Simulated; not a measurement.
**TiCr2W7C10: random occupations of a lattice**

This session takes TiCr2W7C10 and sets out to see how the arrangement of the elements on one lattice changes energy, volume and gap.

Program: an electronic-structure code. Level of theory: DFT PBEsol, scalar-relativistic, plane waves, PAW. These are calculated values, not measurements.

1 further run of the same task is left out (it didn't finish).

**1. The system as given**

The cell holds 20 atoms (C10Cr2TiW7): a = 5.435 Å, b = 5.435 Å, c = 8.302 Å, α = 83.74°, β = 70.89°, γ = 70.53°.

The sites of an ideal rock salt lattice, at a guessed lattice constant, take 1 Ti, 2 Cr, 7 W; 10 C (sublattices apart by semicolons), with a shake of 0.02 Å. Warren-Cowley parameters of the first shell (negative: unlike neighbours preferred): Cr-Ti -0.67, Cr-W -0.19, Ti-W +0.05. In a cell this small the draw can fall short of the order aimed at.

Its coordinates follow in the input file.

**2. Relaxation without symmetry, coarse mesh**

Cell and atoms move without symmetry, on a coarse mesh with loose thresholds.

File input.yaml:

```yaml
crystal:
  lattice:
    - [2.21876, 2.21876, 4.43752]
    - [-2.21876, -2.21876, 4.43752]
    - [6.65628, -4.43752, 2.21876]
  atoms:
    - { symbol: C, position: [0.9534093639, 0.7504978291, 0.5968433764] }
    - { symbol: C, position: [0.8449187624, 0.2538362289, 0.8007927685] }
    - { symbol: C, position: [0.3434062603, 0.7537968549, 0.7997343101] }
    - { symbol: C, position: [0.7547345792, 0.7445770619, 0.9975616348] }
    - { symbol: C, position: [0.1488431875, 0.7551901486, 0.2011765745] }
    - { symbol: C, position: [0.0551937917, 0.2484694561, 0.3962218133] }
    - { symbol: C, position: [0.5501580816, 0.7502083464, 0.3982096101] }
    - { symbol: C, position: [0.452609022, 0.24793671, 0.5993074228] }
    - { symbol: C, position: [0.2533347174, 0.243143259, 4.25784e-05] }
    - { symbol: C, position: [0.6512593069, 0.2493724745, 0.2002063253] }
    - { symbol: Ti, position: [0.6949184119, 0.4971800803, 0.596377899] }
    - { symbol: Cr, position: [0.0992133832, 0.504153782, 0.7992155328], spin: 3.0 }
    - { symbol: Cr, position: [0.7962671482, 0.9982444461, 0.4004269203], spin: -3.0 }
    - { symbol: W, position: [0.2027440933, 0.0021624465, 0.599521621] }
    - { symbol: W, position: [0.5981792767, 0.9980281579, 0.800154198] }
    - { symbol: W, position: [0.0129083652, 0.9937737291, 0.9978278985] }
    - { symbol: W, position: [0.3992715889, 0.9992526224, 0.1989002701] }
    - { symbol: W, position: [0.3058730114, 0.4974334811, 0.4000789081] }
    - { symbol: W, position: [0.5067353237, 0.5004411268, 0.9965877389] }
    - { symbol: W, position: [0.9040773054, 0.4982594286, 0.1971584322] }
  symmetry: { detect: false }
basis:
  ecutwfc: 420
kpoints:
  mp_grid: { grid: [3, 3, 2], shift: [0.0, 0.0, 0.5] }
hamiltonian:
  xc: pbesol
scf:
  occupations: { method: gaussian, width: 0.1 }
  lower_state_search: "off"
output:
  forces: true
  stress: true
  eigenvalues: true
  populations: true
magnetization:
  spin_polarized: true
relax:
  adjacent_minimum: "off"
  f_tol: 0.04
  max_steps: 50
  cell: { stress_tol: 0.3 }
```

Run with:

```sh
$ dft run input.yaml --threads 4 --pin off --max-ram 9216MiB --backend cpu --events-out ev --progress --plain --runs-dir out
```

The program printed (excerpt; [...] marks lines left out):

```text
Warning: RAYON_NUM_THREADS=4 ignored (pool sized by the plan → 4); use --threads N
[...]
Pseudopotentials: kind: paw
Pseudopotential: C, paw, valence charge 4, recommended cutoff 420 eV (normal), C.paw
Pseudopotential: Ti, paw, valence charge 12, recommended cutoff 420 eV (normal), Ti.paw
Pseudopotential: Cr, paw, valence charge 14, recommended cutoff 420 eV (normal), Cr.paw
Pseudopotential: W, paw, valence charge 14, recommended cutoff 420 eV (normal), W.paw
Functional definition: PBEsol
[...]
Crystal: 20 atoms, lattice volume = 218.454 Å³
Basis set: ecut = 420 eV, 4263 PW (Γ), exchange–correlation on 80×80×120 points (8 copies of the dense FFT grid, shifted against one another)
[...]
relax step   1: F+E_penalty+E_count = -83432.62397489 eV  Δ(F+E_penalty+E_count) = +0.000e0 eV  max|allowed force component| = 8.631e-1 eV/Å  Δτ_max = 0.0000 Å  P = -27.079 GPa  Ω = 218.454 Å³  (20 SCF iters, dr2 threshold 1.00e-7 eV, accepted)
Crystal: 20 atoms, lattice volume = 191.383 Å³
[...]
Starting moments: Σ|m| = 6 μB on 2 of 20 sites; this step starts from the density that it was given
[...]
spin=Collinear: Kerker preconditioning applied to the charge; magnetization (m = ρ↑ − ρ↓) channel mixes plain (no charge-response kernel on spin).
[...]
SCF iter  10: F=—  HF=-83434.479034 eV  |F-HF|=—  |Δ(HF+E_count)|=   3.20e-4  Δρ=1.59e-4 (↑1.37e-4 ↓1.59e-4)  dr2=1.44e-4  dr2_m=1.97e-5  M=-0.055 μB ∫|m|=3.620 μB  β_m=0.93  ethr=2.25e-7  ⟨swp⟩=2.0  Hψ=2870  notcnv=0  defer=252
```

**3. The log goes on: elements placed on the rock salt lattice with unlike neighbours**

Output, continued (excerpt; [...] marks lines left out):

```text
SCF iter  11: F=—  HF=-83434.479031 eV  |F-HF|=—  |Δ(HF+E_count)|=   3.19e-6  Δρ=1.38e-4 (↑1.38e-4 ↓3.18e-5)  dr2=6.47e-5  dr2_m=9.78e-6  M=-0.061 μB ∫|m|=3.614 μB  β_m=0.96  ethr=8.10e-8  ⟨swp⟩=2.0  Hψ=2315  notcnv=0  defer=252
[...]
relax step  20: F+E_penalty+E_count = -83434.84568428 eV  Δ(F+E_penalty+E_count) = +2.709e-2 eV  max|allowed force component| = 2.952e-2 eV/Å  Δτ_max = 0.0000 Å  P = -0.215 GPa  Ω = 198.143 Å³  stress off target by 2.71e-1 GPa  SCF on the basis re-selected at this cell (its energy is not [...]
```

**4. More of the same log: elements placed on the rock salt lattice with unlike neighbours**

The log, continued:

```text
basis re-selected at this cell: Δ(F+E_penalty+E_count) = +2.709e-2 eV, ΔP = -0.160 GPa vs the last step (what re-selecting the basis moved, of the pressure what is left beyond the Pulay correction that the steps carried, after the strain that the cell walked since its last selection, with what the two solves' SCF thresholds leave and, on support functions, any second-order correction that the steps lacked; it is no measure of the basis error at this ecutwfc). The dense FFT grid was sized anew with the basis: this SCF ran on 36×36×54 points, the steps before it on 40×40×60, so part of this shift can come from that change (see relax.cell in the input reference). This SCF's stress stands 2.71e-1 GPa from its target on what of the cell is left free (relax.cell.stress_tol is 3.00e-1 GPa) and its largest allowed force component is 2.95e-2 eV/Å (relax.f_tol is 4.00e-2 eV/Å): within both
SCF converged after 10 iterations
Magnetization: 0.1688 μB (89.0844 up, 88.9156 down)
Absolute magnetization: 3.0521 μB (∫|ρ↑−ρ↓|, with the PAW one-centre terms)
Spin contamination: 1.1076 ħ² per cell (⟨S²⟩ above its minimum at these occupations)
Per-site moments (μB) at R_I (Å): [(-0.0002249609616007756, 0.8436906061772184), (-0.005390499614421729, 0.8679375225077123), (-0.006746333913121813, 0.8635375141976389), (-0.0004431960349510738, 0.8489959029468863), (0.0006168643118152891, 0.8525791612377014), (0.004834881693555143, 0.8699813698391495), (0.004576496931370681, 0.8600995681047787), (-0.0011258338369062823, 0.839292909546927), (0.000621021619169177, 0.8505115732686543), (-0.000974517466628265, 0.8559636251169889), (-0.010118151036145757, 0.8747609224476657), (1.1056966289016557, 0.8489959029468863), (-0.9965196484992904, 0.8525791612377014), (0.021055106979823733, 0.8793486612800521), (0.011247848830461116, 0.839292909546927), (0.01509540838948763, 0.8819729348200765), (0.05260231239470483, 0.8699813698391495), (-0.007193769838343793, 0.8406957962601458), (-0.043546190731461126, 0.8679375225077123), (-0.01860325936630117, 0.8832602123693655)]
Free energy (F): -83434.845684 eV
Harris-Foulkes:  -83434.845684 eV  (|F-HF|=7.28e-10)
Internal energy: -83434.802158 eV  (E = F + TS)
E sigma→0 (E₀):  -83434.823921 eV
Entropy (-TS):   -0.043526 eV (-2.176 meV/atom)
Fermi energy:    20.710694 eV
--- Per-component energies (eV) ---
  E_band       = -747.689809
  E_kinetic    = 5031.931741
  E_local      = -8062.508810  (includes V_loc(G=0)·N_el)
  E_nonlocal   = 451.613533
  E_hartree    = 3097.203610
  E_xc         = -2723.392055
  E_vxc        = -2761.268606  (∫ρ·V_xc dr)
  E_paw        = -63359.322450  (= ΣΔE_a)
  E_vpaw       = -1601.865477  (= ΣTr[D̂ρ^β])
  E_aug_tail   = 0.000455  (compensation charges beyond the density's cutoff)
  E_ewald      = -17872.551116
  E_core_change = 2.222934  (= ΣΔE_core)
  E_smearing   = -0.043526  (= −TS)
  E_closure    = 0.000000  (closes the sum)
  Σ components = -83434.845684   (vs F -83434.845684, Δ=0.00e0)
--- Forces (eV/Å), atoms counted from 1 ---
  atom   1  C     -0.00362618    -0.00348328    -0.00849742
  atom   2  C     -0.00425852     0.01221292    -0.00419288
  atom   3  C     -0.00549258     0.00555467    -0.00468809
  atom   4  C     -0.00092358     0.01122361     0.01093744
  atom   5  C      0.00112926    -0.00954986     0.00272739
  atom   6  C     -0.00008479    -0.00782026     0.00004571
  atom   7  C      0.00724057    -0.00024953    -0.00963587
  atom   8  C      0.00261477    -0.00561595    -0.00037138
  atom   9  C     -0.00743719     0.01014895     0.01311823
  atom  10  C      0.00487878    -0.00658454    -0.00217699
  atom  11  Ti     0.01204506    -0.00655863    -0.00127029
  atom  12  Cr    -0.00542227     0.00003808    -0.01035781
  atom  13  Cr     0.00997614    -0.01410128     0.00826274
  atom  14  W     -0.00444396    -0.00410289     0.00209111
  atom  15  W     -0.02735917     0.02951559     0.00164657
  atom  16  W      0.01082258    -0.01832995    -0.00654360
  atom  17  W      0.00066586     0.00069375     0.00281547
  atom  18  W      0.02569280    -0.02081459     0.00957767
  atom  19  W     -0.00094404     0.01775402    -0.00729454
  atom  20  W     -0.01506705     0.01006255     0.00380646
  max |Σ_I F_I| component: 6.64e-6 eV/Å
--- Stress (GPa, compression-positive) ---
       -0.186343      -0.030125      -0.007071
       -0.030125      -0.254182       0.022595
       -0.007071       0.022596      -0.203387
  P = ⅓ Tr σ = -0.2146 GPa (-2.146 kbar)
--- Band table (eV; the first three rows and the last of 18) ---
  k-point 0 ↑: bands = ["-54.4508", "-54.4280", "-54.3509", "-54.3401", "-54.3276", "-54.3149", "-54.3039", "-51.8174", "-50.5995", "-36.3654", "-23.3975", "-23.3219", "-23.2578", "-22.1706", "-22.1273", "-22.1070", "-19.0339", "-19.0241", "-18.9522", "-18.8907", "-18.8863", "-18.8226", "-18.7834", "-18.7386", "-18.7113", "-18.7048", "-18.6837", "-18.6454", "-18.6436", "-18.5937", "-18.5902", "-18.5396", "-18.5345", "-18.5130", "-18.4676", "-18.4587", "-18.4386", "-12.8333", "-12.8197", "-12.8134", "5.4281", "6.8564", "7.7326", "8.5101", "8.6459", "8.7833", "8.8237", "9.1778", "9.7250", "9.7782", "11.5724", "11.6053", "12.9939", "13.1790", "13.2212", "13.6720", "14.3302", "14.4491", "14.4963", "14.6645", "14.7193", "14.8716", "15.0597", "15.0680", "15.1440", "15.1745", "15.2930", "15.3971", "15.4954", "15.5452", "15.6095", "15.7023", "15.7881", "15.8932", "16.3964", "16.4636", "17.9497", "18.1059", "18.1828", "18.4272", "18.5449", "18.6059", "19.2724", "19.4024", "20.0755", "20.2388", "20.3371", "20.6273", "20.7681", "20.9282", "21.0942", "21.3501", "21.3848", "21.4316", "21.6316", "21.6988", "21.7938", "21.8399", "21.9771", "22.0280", "22.2198", "22.3078", "22.3321", "22.4757", "22.5958", "22.9075", "23.0445", "23.1611", "23.1831", "23.3062", "23.3427", "23.4211"]
  k-point 1 ↑: bands = ["-54.4480", "-54.4292", "-54.3496", "-54.3375", "-54.3276", "-54.3179", "-54.3065", "-51.8175", "-50.5995", "-36.3655", "-23.3972", "-23.3223", "-23.2566", "-22.1708", "-22.1270", "-22.1054", "-18.9679", "-18.9516", "-18.9330", "-18.9097", "-18.8785", "-18.8231", "-18.7821", "-18.7504", "-18.7423", "-18.7040", "-18.6726", "-18.6389", "-18.6308", "-18.6126", "-18.5887", "-18.5734", "-18.5446", "-18.5283", "-18.5090", "-18.4825", "-18.4449", "-12.8351", "-12.8210", "-12.8177", "6.1512", "7.2794", "7.9932", "8.1188", "8.2833", "8.5271", "8.6994", "8.7995", "9.0242", "9.3064", "12.4616", "13.0802", "13.2409", "13.3303", "13.4704", "13.5633", "13.8521", "14.1376", "14.4143", "14.6835", "14.7812", "14.9168", "15.0041", "15.1220", "15.2066", "15.3022", "15.3118", "15.4186", "15.4788", "15.6979", "15.7898", "15.9096", "15.9732", "16.1683", "16.2838", "16.3652", "16.6580", "16.7047", "17.1662", "17.2974", "18.7802", "18.9504", "19.3715", "19.7096", "19.8928", "19.9554", "20.0283", "20.3213", "20.4585", "20.7988", "20.9790", "21.2114", "21.2884", "21.3898", "21.5285", "21.6593", "21.7814", "22.0055", "22.1099", "22.2711", "22.3606", "22.6003", "22.6824", "22.8084", "22.8807", "22.8985", "23.0824", "23.2382", "23.3779", "23.4374", "23.5184", "23.6935"]
  k-point 2 ↑: bands = ["-54.4480", "-54.4292", "-54.3495", "-54.3377", "-54.3274", "-54.3179", "-54.3065", "-51.8175", "-50.5995", "-36.3655", "-23.3972", "-23.3223", "-23.2566", "-22.1708", "-22.1270", "-22.1054", "-18.9683", "-18.9529", "-18.9321", "-18.9082", "-18.8788", "-18.8233", "-18.7832", "-18.7485", "-18.7418", "-18.7051", "-18.6739", "-18.6379", "-18.6317", "-18.6107", "-18.5907", "-18.5722", "-18.5463", "-18.5270", "-18.5082", "-18.4834", "-18.4447", "-12.8351", "-12.8210", "-12.8177", "6.1456", "7.2908", "7.9976", "8.1220", "8.2874", "8.5468", "8.6767", "8.7729", "9.0400", "9.2974", "12.4674", "13.0802", "13.2271", "13.3381", "13.4819", "13.5543", "13.8625", "14.1450", "14.4072", "14.6951", "14.7803", "14.8995", "15.0084", "15.1151", "15.2157", "15.2773", "15.3186", "15.4284", "15.4756", "15.6797", "15.7962", "15.9223", "15.9834", "16.1828", "16.2709", "16.3809", "16.6325", "16.7000", "17.1649", "17.2902", "18.7734", "18.9628", "19.4210", "19.7490", "19.8928", "19.9356", "20.0252", "20.2914", "20.4338", "20.7940", "20.9376", "21.2010", "21.2870", "21.4333", "21.5142", "21.6636", "21.7980", "22.0344", "22.1035", "22.2691", "22.3670", "22.5820", "22.7134", "22.8054", "22.8854", "22.9452", "23.0330", "23.2024", "23.3540", "23.4448", "23.5212", "23.7149"]
  k-point 8 ↓: bands = ["-54.4628", "-54.4068", "-54.3356", "-54.3336", "-54.3238", "-54.3183", "-54.3123", "-51.7916", "-50.4918", "-36.3777", "-23.3919", "-23.2890", "-23.2125", "-22.0672", "-22.0308", "-21.9949", "-18.9751", "-18.9340", "-18.9175", "-18.8976", "-18.8587", "-18.8055", "-18.7845", "-18.7646", "-18.7098", "-18.6963", "-18.6716", "-18.6632", "-18.6368", "-18.5959", "-18.5770", "-18.5667", "-18.5430", "-18.5274", "-18.4980", "-18.4858", "-18.4701", "-12.8478", "-12.8371", "-12.8273", "7.1517", "7.3881", "7.6082", "7.8651", "8.0856", "8.1865", "8.4100", "8.8615", "9.1414", "9.4303", "12.1291", "12.4583", "13.2722", "13.4824", "13.6252", "13.8289", "13.9184", "14.0160", "14.7143", "14.7500", "14.8120", "14.8733", "14.9509", "15.0619", "15.1130", "15.2098", "15.3591", "15.4780", "15.5872", "15.6694", "15.7304", "15.9221", "16.0532", "16.2075", "16.3109", "16.5893", "16.6568", "16.8718", "17.1888", "17.6329", "18.1249", "18.7238", "18.9896", "19.3840", "19.6531", "20.0111", "20.1735", "20.5065", "20.8333", "20.9485", "21.0412", "21.2087", "21.3678", "21.5919", "21.7204", "21.8253", "21.9763", "22.0995", "22.2684", "22.5078", "22.6442", "22.6654", "22.8174", "22.9174", "23.0449", "23.1024", "23.1922", "23.2500", "23.3774", "23.4358", "23.5191", "23.6373"]
--- Relaxed structure (19 steps of the walk, 16 accepted, 1 SCFs on fresh bases) ---
  F+E_penalty+E_count = -83434.84568428 eV   max|allowed force component| = 2.952e-2 eV/Å   (the final SCF, on the basis selected at the relaxed cell)
  cell:  # Å, volume = 198.1431 Å³
    - [2.147673080375565, 2.14812725591722, 4.277578870233175]
    - [-2.1731349132315936, -2.1604213208372127, 4.296456819121187]
    - [6.437624096469972, -4.274399657257673, 2.1305595801565658]
  atoms:
    - { symbol: C, position: [0.9500352186557005, 0.7469542571055608, 0.5989970734674047] }
    - { symbol: C, position: [0.8570962943126333, 0.2541139827407978, 0.7997890813493244] }
    - { symbol: C, position: [0.3458524808238195, 0.7447979640746281, 0.7994845172157697] }
    - { symbol: C, position: [0.7524139461189912, 0.7528648383775889, 0.9903281228242578] }
    - { symbol: C, position: [0.14969212866242182, 0.7475206799117934, 0.20708772844241813] }
    - { symbol: C, position: [0.0434661989475906, 0.2467468726768921, 0.39732031150842395] }
    - { symbol: C, position: [0.5592829741590203, 0.7508273611526632, 0.39803711236758393] }
    - { symbol: C, position: [0.4535580456762875, 0.2531177065447773, 0.5985645487529153] }
    - { symbol: C, position: [0.2568263061369915, 0.24516578706424003, -0.007976115050195336] }
    - { symbol: C, position: [0.646636801723482, 0.25160007383013916, 0.2057188528160606] }
    - { symbol: Ti, position: [0.7034508957717343, 0.4995443886965278, 0.5951608982980447] }
    - { symbol: Cr, position: [0.09740321854702982, 0.4995110746844818, 0.8113530899862013] }
    - { symbol: Cr, position: [0.8031837613183421, 0.9972249588267372, 0.38954498478926547] }
    - { symbol: W, position: [0.1998261355242415, 0.0005811376747072161, 0.6015684615365274] }
    - { symbol: W, position: [0.6100627316974414, 1.0014704523691351, 0.776893468884623] }
    - { symbol: W, position: [-0.002537139677022071, 0.9968566041244968, 1.0079098178475507] }
    - { symbol: W, position: [0.39791361029581074, 0.9984414762502551, 0.2080317696264419] }
    - { symbol: W, position: [0.29262166810684054, 0.49768256702160674, 0.41866605013873737] }
    - { symbol: W, position: [0.5052284696941551, 0.49909717295522965, 0.991097119501182] }
    - { symbol: W, position: [0.9060412343044827, 0.5018383141177369, 0.1887689387974639] }
--- Löwdin populations: 20 sites ---
  site symbol       q [e]    m [muB]
     0      C      4.7200    -0.0007
     1      C      4.7435    -0.0068
     2      C      4.7423    -0.0091
     3      C      4.7559    -0.0015
     4      C      4.7535     0.0017
     5      C      4.7488     0.0054
     6      C      4.7435     0.0058
     7      C      4.7125    -0.0017
     8      C      4.7590     0.0002
     9      C      4.7569    -0.0008
    10     Ti     11.2415    -0.0145
    11     Cr     13.3973     1.3004
    12     Cr     13.4026    -1.1669
    13      W     13.1246     0.0379
    14      W     13.1066     0.0195
    15      W     13.1519     0.0256
    16      W     13.1325     0.0969
    17      W     13.1054    -0.0111
    18      W     13.1222    -0.0799
    19      W     13.1467    -0.0324
  spilling = 0.003555 (of n_electrons = 178.000000)
```

Run time: 2.3 min. Hardware: 4 threads of AMD EPYC 9R45 (Zen 5), shared host; peak memory 1.1 GiB.

Step by step:

```csv
step,energy from step 1 (eV/cell),largest force component (eV/Å),pressure (GPa),volume (Å³)
1,0.0000,0.8631,-27.08,218.45
2,-1.8551,0.6325,13.47,191.38
3,-2.1798,0.3031,-1.31,198.75
4,-2.2105,0.2073,-0.29,198.06
5,-2.2221,0.0839,0.30,197.68
6,-2.2258,0.0814,0.24,197.71
7,-2.2286,0.0724,0.12,197.83
8,-2.2306,0.1069,0.03,197.90
9,-2.2344,0.0709,0.05,197.93
10,-2.2385,0.0600,0.17,197.92
11,-2.2402,0.0711,-0.42,198.31
12x,-2.2372,0.1189,0.11,198.06
13,-2.2431,0.0334,0.34,197.90
14,-2.2431,0.0386,-0.14,198.18
15,-2.2452,0.0399,-0.11,198.17
16x,-2.2408,0.2157,0.12,198.11
17,-2.2476,0.0482,0.08,198.07
18x,-2.2468,0.1147,0.03,198.11
19,-2.2488,0.0288,-0.06,198.14
20,-2.2217,0.0295,-0.21,198.14
```

Step 1 is the start. Step 20 repeats the geometry before on a plane-wave basis chosen anew for that cell, so the energy can jump there without any move; the table keeps such jumps. 3 steps were tried and not accepted (marked x).

| input's cell | before | after | change |
| --- | --- | --- | --- |
| a (Å) | 5.435 | 5.246 | -3.5 % |
| b (Å) | 5.435 | 5.277 | -2.9 % |
| c (Å) | 8.302 | 8.016 | -3.4 % |
| α (°) | 83.74 | 84.03 | +0.30° |
| β (°) | 70.89 | 70.90 | +0.01° |
| γ (°) | 70.53 | 70.88 | +0.35° |
| volume (Å³/atom) | 10.92 | 9.91 | -9.3 % |

The atom that moved most is W15, by 0.18 Å, apart from the change of the cell.

[end of part 1 of 2]
